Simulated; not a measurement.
# MoCl5 alone in a box

A gas-phase reference: MoCl5 in a box wide enough to part it from its images, to get its energy and shape.

Computed with an electronic-structure code (DFT PBE, scalar-relativistic, plane waves, PAW, unless a step's input says otherwise).

**1. Starting point**

Bond lengths: Mo1–Cl2 2.223 Å, Mo1–Cl3 2.248 Å, Mo1–Cl4 2.242 Å, Mo1–Cl5 2.267 Å, Mo1–Cl6 2.254 Å. Angles: Cl2–Mo1–Cl3 119.6°, Cl2–Mo1–Cl4 121.1°, Cl2–Mo1–Cl5 90.9°, Cl2–Mo1–Cl6 90.2°, Cl3–Mo1–Cl4 119.3°, Cl3–Mo1–Cl5 89.5°, Cl3–Mo1–Cl6 89.8°, Cl4–Mo1–Cl5 90.2°, Cl4–Mo1–Cl6 89.4°, Cl5–Mo1–Cl6 178.8°.

Structure file:

```xyz
6

Mo    6.6437    7.4278    7.7535
Cl    8.8668    7.4425    7.7358
Cl    5.5199    9.3748    7.7620
Cl    5.5000    5.5000    7.7382
Cl    6.6243    7.4300   10.0201
Cl    6.6165    7.4322    5.5000
```

**2. Relaxation**

Contents of input.yaml:

```yaml
crystal:
  lattice:
    - [14.3667640175, 0.0, 0.0]
    - [0.0, 14.8747668516, 0.0]
    - [0.0, 0.0, 15.5201162786]
  atoms:
    - { symbol: Mo, position: [0.4624379679, 0.4993531281, 0.4995772408], spin: 1.0 }
    - { symbol: Cl, position: [0.6171719677, 0.5003461951, 0.498434616] }
    - { symbol: Cl, position: [0.3842160848, 0.6302463054, 0.5001231199] }
    - { symbol: Cl, position: [0.3828280323, 0.3697536946, 0.4985901547] }
    - { symbol: Cl, position: [0.4610829219, 0.4995062075, 0.6456212118] }
    - { symbol: Cl, position: [0.4605417603, 0.4996484794, 0.3543787882] }
  symmetry: { detect: false }
basis:
  ecutwfc: 420
kpoints:
  mp_grid: { grid: [1, 1, 1] }
hamiltonian:
  xc: pbe
scf:
  occupations: { method: gaussian, width: 0.005 }
output:
  forces: true
  eigenvalues: true
  populations: true
magnetization:
  spin_polarized: true
relax:
  adjacent_minimum: "off"
  f_tol: 0.01
  max_steps: 120
```

Launch:

```
> dft run input.yaml --threads 4 --pin off --max-ram 11264MiB --backend cpu --events-out ev --progress --plain --runs-dir out
```

Log:

```text
Warning: RAYON_NUM_THREADS=4 ignored (pool sized by the plan → 4); use --threads N
Engine: dft, aarch64-unknown-linux-gnu
Pseudopotentials: kind: paw
Pseudopotential: Mo, paw, valence charge 14, recommended cutoff 420 eV (normal), Mo.paw
Pseudopotential: Cl, paw, valence charge 7, recommended cutoff 420 eV (normal), Cl.paw
Functional definition: PBE
  parameter kappa = 0.804
  parameter beta = 0.06672455060314922
  exchange = pbe_x(kappa = kappa, mu = beta*pi^2/3)
  correlation = pbe_c(beta = beta)
Crystal: 6 atoms, lattice volume = 3316.684 Å³
Basis set: ecut = 420 eV, 64811 PW (Γ), exchange–correlation on 200×200×216 points (8 copies of the dense FFT grid, shifted against one another)
Bands: 31, of which v1, the nominal top of the filled ones, is band 25 counted from 1 (24 counted from 0)
Symmetry: 1 space group operations
k-points: 1
Non-local potential: Mo, projectors of the file, l = 0: 3, l = 1: 2, l = 2: 2, l = 3: 1
Non-local potential: Cl, projectors of the file, l = 0: 2, l = 1: 2, l = 2: 2
PAW form: soft (Blöchl's): semilocal exchange-correlation on the pseudo side does not see the compensation charge
PAW one-centre angular grid: Mo, 590 points (default); XC on 64 Gauss nodes
PAW one-centre angular grid: Cl, 110 points (default); XC on 64 Gauss nodes
Initial density: superposition of atomic densities (neutral atoms: chi_scale 0, normalization atom)
Starting moments: Σ|m| = 1 μB on 1 of 6 sites
Initial wavefunctions: pseudopotential atomic-orbital guess
Functional: x = pbe(κ = 0.804, μ = 0.2195149727645171), c = pbe(β = 0.06672455060314922)
SCF iter   1: F=—  HF=-10359.928810 eV  |F-HF|=—  |Δ(HF+E_count)|=         —  Δρ=6.59e-3 (↑6.59e-3 ↓6.28e-3)  dr2=9.51e0  dr2_m=5.32e-2  M=1.000 μB ∫|m|=1.107 μB  β_m=0.30  ethr=3.10e-3  ⟨swp⟩=7.5  Hψ=291  notcnv=0
Mixer restart at iter 1: flushing history
preconditioner: auto → none  [metal: Δε(μ)=0.002 eV  Ē_g=6.854 eV  σ=0.005 eV  W_gap=0.18  n_scr=138 (ndim 8)  ℏωp=3.6 eV  f_vac=0.905  D(μ)=220.10/eV (n_scr^D=2334)  sad-step TF]
SCF iter   2: F=—  HF=-10358.614238 eV  |F-HF|=—  |Δ(HF+E_count)|=    1.31e0  Δρ=3.26e-3 (↑3.26e-3 ↓3.21e-3)  dr2=1.74e0  dr2_m=3.43e-2  M=1.000 μB ∫|m|=1.117 μB  β_m=0.41  ethr=3.10e-3  ⟨swp⟩=3.0  Hψ=143  notcnv=0  defer=4
SCF iter   3: F=—  HF=-10358.199502 eV  |F-HF|=—  |Δ(HF+E_count)|=   4.15e-1  Δρ=1.29e-3 (↑1.29e-3 ↓1.14e-3)  dr2=8.27e-2  dr2_m=9.46e-3  M=1.000 μB ∫|m|=1.132 μB  β_m=0.54  ethr=3.10e-3  ⟨swp⟩=3.0  Hψ=116  notcnv=0  defer=4
SCF iter   4: F=—  HF=-10358.259028 eV  |F-HF|=—  |Δ(HF+E_count)|=         —  Δρ=2.58e-3 (↑2.58e-3 ↓5.81e-4)  dr2=1.65e-1  dr2_m=5.63e-2  M=1.000 μB ∫|m|=1.175 μB  β_m=1.00  ethr=1.69e-4  ⟨swp⟩=2.5  Hψ=134  notcnv=0  defer=4  κ⁻¹=5.1e-3(r=2)
SCF iter   5: F=—  HF=-10358.329051 eV  |F-HF|=—  |Δ(HF+E_count)|=   7.00e-2  Δρ=1.64e-3 (↑1.64e-3 ↓1.03e-3)  dr2=4.40e-1  dr2_m=8.86e-3  M=1.000 μB ∫|m|=1.146 μB  β_m=0.54  ethr=1.02e-4  ⟨swp⟩=3.5  Hψ=162  notcnv=0  defer=4
SCF iter   6: F=—  HF=-10358.349945 eV  |F-HF|=—  |Δ(HF+E_count)|=   2.09e-2  Δρ=1.40e-3 (↑1.40e-3 ↓1.14e-3)  dr2=5.33e-1  dr2_m=4.54e-3  M=1.000 μB ∫|m|=1.200 μB  β_m=0.40  ethr=1.02e-4  ⟨swp⟩=4.5  Hψ=183  notcnv=0  defer=4
SCF iter   7: F=—  HF=-10358.246750 eV  |F-HF|=—  |Δ(HF+E_count)|=   1.03e-1  Δρ=6.68e-4 (↑6.68e-4 ↓3.45e-4)  dr2=5.13e-2  dr2_m=2.84e-3  M=1.000 μB ∫|m|=1.191 μB  β_m=0.38  ethr=1.02e-4  ⟨swp⟩=3.5  Hψ=130  notcnv=0  defer=4
SCF iter   8: F=—  HF=-10358.237600 eV  |F-HF|=—  |Δ(HF+E_count)|=   9.15e-3  Δρ=3.97e-4 (↑3.97e-4 ↓8.81e-5)  dr2=3.37e-3  dr2_m=1.52e-3  M=1.000 μB ∫|m|=1.190 μB  β_m=0.69  ethr=1.02e-4  ⟨swp⟩=3.5  Hψ=97  notcnv=0  defer=4
SCF iter   9: F=—  HF=-10358.238957 eV  |F-HF|=—  |Δ(HF+E_count)|=   1.36e-3  Δρ=2.47e-4 (↑2.47e-4 ↓6.82e-5)  dr2=1.82e-3  dr2_m=5.69e-4  M=1.000 μB ∫|m|=1.189 μB  β_m=0.70  ethr=6.89e-6  ⟨swp⟩=3.0  Hψ=112  notcnv=0  defer=5
SCF iter  10: F=—  HF=-10358.239203 eV  |F-HF|=—  |Δ(HF+E_count)|=   2.46e-4  Δρ=6.55e-5 (↑6.55e-5 ↓4.39e-5)  dr2=7.35e-4  dr2_m=1.79e-5  M=1.000 μB ∫|m|=1.189 μB  β_m=0.56  ethr=3.72e-6  ⟨swp⟩=3.0  Hψ=123  notcnv=0  defer=5
SCF iter  11: F=—  HF=-10358.239025 eV  |F-HF|=—  |Δ(HF+E_count)|=   1.78e-4  Δρ=1.04e-4 (↑1.04e-4 ↓1.21e-5)  dr2=1.75e-4  dr2_m=9.06e-5  M=1.000 μB ∫|m|=1.188 μB  β_m=0.69  ethr=1.50e-6  ⟨swp⟩=2.5  Hψ=108  notcnv=0  defer=5
SCF iter  12: F=—  HF=-10358.239087 eV  |F-HF|=—  |Δ(HF+E_count)|=   6.14e-5  Δρ=1.97e-5 (↑1.97e-5 ↓8.74e-6)  dr2=2.01e-5  dr2_m=3.56e-6  M=1.000 μB ∫|m|=1.188 μB  β_m=0.59  ethr=3.58e-7  ⟨swp⟩=2.0  Hψ=117  notcnv=0  defer=5
SCF iter  13: F=—  HF=-10358.239083 eV  |F-HF|=—  |Δ(HF+E_count)|=   3.38e-6  Δρ=1.83e-5 (↑1.83e-5 ↓3.66e-6)  dr2=5.33e-6  dr2_m=2.94e-6  M=1.000 μB ∫|m|=1.188 μB  β_m=0.79  ethr=4.11e-8  ⟨swp⟩=2.0  Hψ=97  notcnv=0  defer=5
SCF iter  14: F=—  HF=-10358.239087 eV  |F-HF|=—  |Δ(HF+E_count)|=   3.45e-6  Δρ=1.46e-5 (↑1.46e-5 ↓3.06e-6)  dr2=5.69e-6  dr2_m=1.92e-6  M=1.000 μB ∫|m|=1.188 μB  β_m=0.90  ethr=1.09e-8  ⟨swp⟩=2.0  Hψ=109  notcnv=0  defer=5
SCF iter  15: F=—  HF=-10358.239093 eV  |F-HF|=—  |Δ(HF+E_count)|=   6.70e-6  Δρ=1.32e-5 (↑1.32e-5 ↓7.21e-6)  dr2=2.05e-5  dr2_m=1.24e-6  M=1.000 μB ∫|m|=1.188 μB  β_m=0.29  ethr=1.09e-8  ⟨swp⟩=2.0  Hψ=111  notcnv=0  defer=5  recentre
SCF iter  16: F=—  HF=-10358.239090 eV  |F-HF|=—  |Δ(HF+E_count)|=   3.67e-6  Δρ=9.84e-6 (↑9.84e-6 ↓2.17e-6)  dr2=1.54e-6  dr2_m=9.44e-7  M=1.000 μB ∫|m|=1.188 μB  β_m=0.50  ethr=1.09e-8  ⟨swp⟩=2.0  Hψ=97  notcnv=0  defer=5
SCF iter  17: F=—  HF=-10358.239094 eV  |F-HF|=—  |Δ(HF+E_count)|=   3.87e-6  Δρ=7.70e-6 (↑7.70e-6 ↓2.86e-6)  dr2=9.25e-7  dr2_m=6.85e-7  M=1.000 μB ∫|m|=1.187 μB  β_m=0.38  ethr=3.14e-9  ⟨swp⟩=2.5  Hψ=122  notcnv=0  defer=5
SCF iter  18: F=—  HF=-10358.239097 eV  |F-HF|=—  |Δ(HF+E_count)|=   3.45e-6  Δρ=5.33e-6 (↑5.33e-6 ↓2.50e-6)  dr2=3.88e-7  dr2_m=3.80e-7  M=1.000 μB ∫|m|=1.187 μB  β_m=0.36  ethr=1.89e-9  ⟨swp⟩=3.0  Hψ=161  notcnv=0  defer=5
SCF iter  19: F=—  HF=-10358.239099 eV  |F-HF|=—  |Δ(HF+E_count)|=   2.24e-6  Δρ=2.63e-6 (↑2.63e-6 ↓1.58e-6)  dr2=8.49e-8  dr2_m=1.11e-7  M=1.000 μB ∫|m|=1.187 μB  β_m=0.53  ethr=7.92e-10  ⟨swp⟩=3.0  Hψ=163  notcnv=0  defer=5
SCF iter  20: F=—  HF=-10358.239100 eV  |F-HF|=—  |Δ(HF+E_count)|=   5.78e-7  Δρ=2.16e-6 (↑2.16e-6 ↓7.93e-7)  dr2=1.86e-7  dr2_m=3.68e-8  M=1.000 μB ∫|m|=1.187 μB  β_m=0.46  ethr=1.73e-10  ⟨swp⟩=15.0  Hψ=336  notcnv=0
SCF iter  21: F=-10358.239100 eV  HF=-10358.239100 eV  |F-HF|=1.51e-8  |Δ(HF+E_count)|=   3.30e-8  Δρ=7.69e-7 (↑7.69e-7 ↓6.03e-7)  dr2=2.90e-8  dr2_m=8.84e-9  M=1.000 μB ∫|m|=1.187 μB  ethr=1.73e-10  ⟨swp⟩=5.0  Hψ=212  notcnv=0
SCF 1 converged in 21 iterations: F = -10358.239100 eV  dr2 = 2.90e-8
relax step   1: F+E_penalty+E_count = -10358.23909990 eV  Δ(F+E_penalty+E_count) = +0.000e0 eV  max|allowed force component| = 9.833e-1 eV/Å  Δτ_max = 0.0000 Å  (21 SCF iters, dr2 threshold 2.50e-6 eV, accepted)
[... from here on, the SCF cycles and remarks between the steps are left out ...]
relax step   2: F+E_penalty+E_count = -10358.28960663 eV  Δ(F+E_penalty+E_count) = -5.051e-2 eV  max|allowed force component| = 1.796e-1 eV/Å  Δτ_max = 0.0793 Å  (11 SCF iters, dr2 threshold 6.04e-5 eV, accepted)
relax step   3: F+E_penalty+E_count = -10358.29247865 eV  Δ(F+E_penalty+E_count) = -2.872e-3 eV  max|allowed force component| = 4.495e-2 eV/Å  Δτ_max = 0.0232 Å  (12 SCF iters, dr2 threshold 2.02e-6 eV, accepted)
relax step   4: F+E_penalty+E_count = -10358.29293590 eV  Δ(F+E_penalty+E_count) = -4.573e-4 eV  max|allowed force component| = 2.859e-2 eV/Å  Δτ_max = 0.0074 Å  (13 SCF iters, dr2 threshold 1.26e-7 eV, accepted)
relax step   5: F+E_penalty+E_count = -10358.29298614 eV  Δ(F+E_penalty+E_count) = -5.024e-5 eV  max|allowed force component| = 2.432e-2 eV/Å  Δτ_max = 0.0048 Å  (11 SCF iters, accepted)
relax step   6: F+E_penalty+E_count = -10358.29303727 eV  Δ(F+E_penalty+E_count) = -5.114e-5 eV  max|allowed force component| = 1.382e-2 eV/Å  Δτ_max = 0.0022 Å  (10 SCF iters, dr2 threshold 2.39e-7 eV, accepted)
relax step   7: F+E_penalty+E_count = -10358.29309456 eV  Δ(F+E_penalty+E_count) = -5.729e-5 eV  max|allowed force component| = 5.717e-3 eV/Å  Δτ_max = 0.0060 Å  (11 SCF iters, accepted)
SCF converged after 11 iterations
Magnetization: 1.0000 μB (25.0000 up, 24.0000 down)
Absolute magnetization: 1.1994 μB (∫|ρ↑−ρ↓|, with the PAW one-centre terms)
Spin contamination: 0.0055 ħ² per cell (⟨S²⟩ above its minimum at these occupations)
Per-site moments (μB) at R_I (Å): [(0.5905202395815412, 0.9210823943907097), (-0.017555523871174816, 0.9210823943907097), (0.016715895863077243, 0.926476009643562), (0.01452314950015911, 0.9266594230655925), (0.04084923233102896, 0.9548877746428127), (0.040805763086288645, 0.9550140533529966)]
Free energy (F): -10358.293095 eV
Harris-Foulkes:  -10358.293095 eV  (|F-HF|=1.22e-8)
Internal energy: -10358.293095 eV  (E = F + TS)
E sigma→0 (E₀):  -10358.293095 eV
Fermi energy:    -5.494850 eV
--- Per-component energies (eV) ---
  E_band       = -868.732243
  E_kinetic    = 1237.118254
  E_local      = -11739.701432  (includes V_loc(G=0)·N_el)
  E_nonlocal   = 284.299272
  E_hartree    = 5153.499355
  E_xc         = -713.333949
  E_vxc        = -831.049633  (∫ρ·V_xc dr)
  E_paw        = -6496.318534  (= ΣΔE_a)
  E_vpaw       = -126.397351  (= ΣTr[D̂ρ^β])
  E_aug_tail   = 0.000492  (compensation charges beyond the density's cutoff)
  E_ewald      = 1916.143447
  E_smearing   = -0.000000  (= −TS)
  E_closure    = -0.000000  (closes the sum)
  Σ components = -10358.293095   (vs F -10358.293095, Δ=0.00e0)
--- Forces (eV/Å), atoms counted from 1 ---
  atom   1  Mo     0.00013147    -0.00342214    -0.00289701
  atom   2  Cl    -0.00026233    -0.00276028    -0.00079245
  atom   3  Cl    -0.00360593     0.00572076     0.00036852
  atom   4  Cl     0.00261104    -0.00087711     0.00006972
  atom   5  Cl     0.00004156     0.00079680    -0.00123963
  atom   6  Cl     0.00111330     0.00056718     0.00448599
  max |Σ_I F_I| component: 2.91e-5 eV/Å
--- Band table (eV) ---
  k-point 0 ↑: bands = ["-68.4052", "-42.6891", "-42.4469", "-42.3420", "-21.1432", "-20.7617", "-20.6257", "-20.1302", "-19.8841", "-10.7393", "-10.4450", "-10.3175", "-10.2035", "-10.0691", "-9.9588", "-9.0721", "-9.0396", "-9.0352", "-8.3549", "-7.7465", "-7.7122", "-7.6932", "-7.3803", "-7.2571", "-5.5572", "-5.4325", "-4.5477", "-4.4618", "-2.3602", "-0.3663", "0.5443"]
[... 1 line left out ...]
--- Relaxed structure (7 steps of the walk, 7 accepted, 0 SCFs on fresh bases) ---
  F+E_penalty+E_count = -10358.29309456 eV   max|allowed force component| = 5.717e-3 eV/Å
  atoms:
    - { symbol: Mo, position: [0.4641974587092599, 0.49966322343846953, 0.49945076911804576] }
    - { symbol: Cl, position: [0.6196197089891111, 0.4999385416610046, 0.4990545306114876] }
    - { symbol: Cl, position: [0.3829624318126693, 0.6286702242393545, 0.5000101203360459] }
    - { symbol: Cl, position: [0.3820020242174392, 0.3711885977268609, 0.4993040422352925] }
    - { symbol: Cl, position: [0.46021158416780805, 0.499245111900146, 0.648558073703257] }
    - { symbol: Cl, position: [0.4592855270037129, 0.5001483111341646, 0.35034759539587124] }
--- Löwdin populations: 6 sites ---
  site symbol       q [e]    m [muB]
     0     Mo     12.9391     0.7940
     1     Cl      7.0996    -0.0268
     2     Cl      7.1312     0.0356
     3     Cl      7.1305     0.0315
     4     Cl      7.2233     0.0702
     5     Cl      7.2235     0.0701
  spilling = 0.005156 (of n_electrons = 49.000000)
```

It took 98 s on 4 threads of Arm Neoverse V1, shared host; peak memory 2.1 GiB.

```
step  energy from step 1 (eV)  largest force component (eV/Å)
   1                   0.0000                          0.9833
   2                  -0.0505                          0.1796
   3                  -0.0534                          0.0449
   4                  -0.0538                          0.0286
   5                  -0.0539                          0.0243
   6                  -0.0539                          0.0138
   7                  -0.0540                          0.0057
```

After: Bond lengths: Mo1–Cl2 2.233 Å, Mo1–Cl3 2.246 Å, Mo1–Cl4 2.246 Å, Mo1–Cl5 2.315 Å, Mo1–Cl6 2.315 Å. Angles: Cl2–Mo1–Cl3 121.2°, Cl2–Mo1–Cl4 121.8°, Cl2–Mo1–Cl5 91.6°, Cl2–Mo1–Cl6 91.6°, Cl3–Mo1–Cl4 117.0°, Cl3–Mo1–Cl5 89.2°, Cl3–Mo1–Cl6 89.2°, Cl4–Mo1–Cl5 89.2°, Cl4–Mo1–Cl6 89.2°, Cl5–Mo1–Cl6 176.8°.

Site by site:

```
atom  moment in the atom's sphere (μB)  Löwdin electrons
 Mo1                              0.59             12.94
 Cl2                             -0.02              7.10
 Cl3                              0.02              7.13
 Cl4                              0.01              7.13
 Cl5                              0.04              7.22
 Cl6                              0.04              7.22
```

The Löwdin counts miss 0.25 of the 49 electrons, which the atomic orbitals do not span, so they are no charges.

**3. Outcome**

| quantity | value |
| --- | --- |
| energy | -10358.2931 eV |
| shortest bond | 2.233 Å |
| spin moment | 1.00 μB |
| gap between highest filled and lowest empty level | 0.12 eV |

In words: It carries 1.0 μB, that is 1 unpaired electron.
